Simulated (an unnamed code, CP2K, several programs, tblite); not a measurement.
Energy against volume for Ga4SbP3 as one 8-atom ordering (P-4m2) on the zincblende lattice, at fixed shape and fractional coordinates, computed by several methods (PBE and r2SCAN, where shown, with plane waves in the unnamed code); the cell shown is that of r2SCAN. With free coordinates or axes held, a curve is too stiff, and on another method's shape its minimum isn't the method's own volume. It is tetragonal, P-4m2 (No. 115); conventional cell a = 3.976 Å, c = 11.236 Å, 22.20 Å³ an atom. P has 4 Ga at 2.39 Å; Ga has 4 P at 2.39 Å; Ga has 2 P at 2.39 Å and 2 Sb at 2.58 Å; Sb has 4 Ga at 2.58 Å. Spin-unpolarised throughout. Whether this structure exists isn't addressed. Energies count from each curve's lowest point; fits are third-order Birch-Murnaghan.

```cif
data_structure
_symmetry_space_group_name_H-M 'P 1'
_symmetry_Int_Tables_number 1
_cell_length_a 3.9757
_cell_length_b 3.9757
_cell_length_c 11.2362
_cell_angle_alpha 90.000
_cell_angle_beta 90.000
_cell_angle_gamma 90.000
_cell_volume 177.60
loop_
_atom_site_label
_atom_site_type_symbol
_atom_site_fract_x
_atom_site_fract_y
_atom_site_fract_z
_atom_site_occupancy
P1 P 0.00000 0.00000 0.23621 1
Ga1 Ga 0.00000 0.50000 0.11794 1
P2 P 0.50000 0.50000 0.00000 1
Ga2 Ga 0.50000 0.00000 0.88206 1
P3 P 0.00000 0.00000 0.76379 1
Ga3 Ga 0.00000 0.50000 0.64593 1
Sb1 Sb 0.50000 0.50000 0.50000 1
Ga4 Ga 0.50000 0.00000 0.35407 1
```

GFN1-xTB (tblite), on the shape of the cell shown, as a cluster of 72 atoms at the zone centre:
```tsv
V (Å³/atom)	E (meV/atom)
19.536	302.80
20.868	149.67
22.200	54.30
23.532	7.80
24.864	0.00
```
This method gives a far smaller gap than DFT in a full basis, or none.
The lowest point is an end point, so the minimum isn't bracketed.

PBE/SZV (CP2K), on the shape of the cell shown:
```tsv
V (Å³/atom)	E (meV/atom)
19.536	236.87
20.868	97.83
22.200	26.85
23.532	0.00
24.864	7.88
```
The points scatter about a smooth fit, so no fit is quoted.

light PBE (260 eV, its own mesh), on the shape of the cell shown:
```csv
V (Å³/atom),E (meV/atom)
20.424,105.59
21.312,38.49
22.200,18.97
23.088,0.00
23.976,15.66
24.864,23.12
```
The points scatter about a smooth fit, as a low cutoff and a light mesh can make them, so no fit is quoted.

r2SCAN, on the shape of its own relaxed cell:
```csv
V (Å³/atom),E (meV/atom)
20.868,21.31
21.534,5.00
22.200,0.00
22.866,4.62
23.532,17.38
```
V₀ = 22.20 Å³ an atom and B₀ = 77 GPa.

PBE, on the shape of its own relaxed cell:
```
V (Å³/atom)  E (meV/atom)
     21.542         19.26
     22.230          4.54
     22.917          0.00
     23.605          4.05
     24.292         15.37
```
V₀ = 22.92 Å³ an atom and B₀ = 67 GPa.

Spin-orbit coupling is left out, which matters wherever the heavy atoms make up the band edges.

Wall-clock times, where recorded: PBE single point in the unnamed code (11 runs, 8 atoms), 1.2 to 11 s each on 2 threads; r2SCAN single point in the unnamed code (5 runs, 8 atoms), 16 to 20 s each on 2 threads. They ran on Arm Neoverse V1. The times give a sense of scale, and aren't a controlled comparison. The hosts were shared, and the unnamed code was a development build.
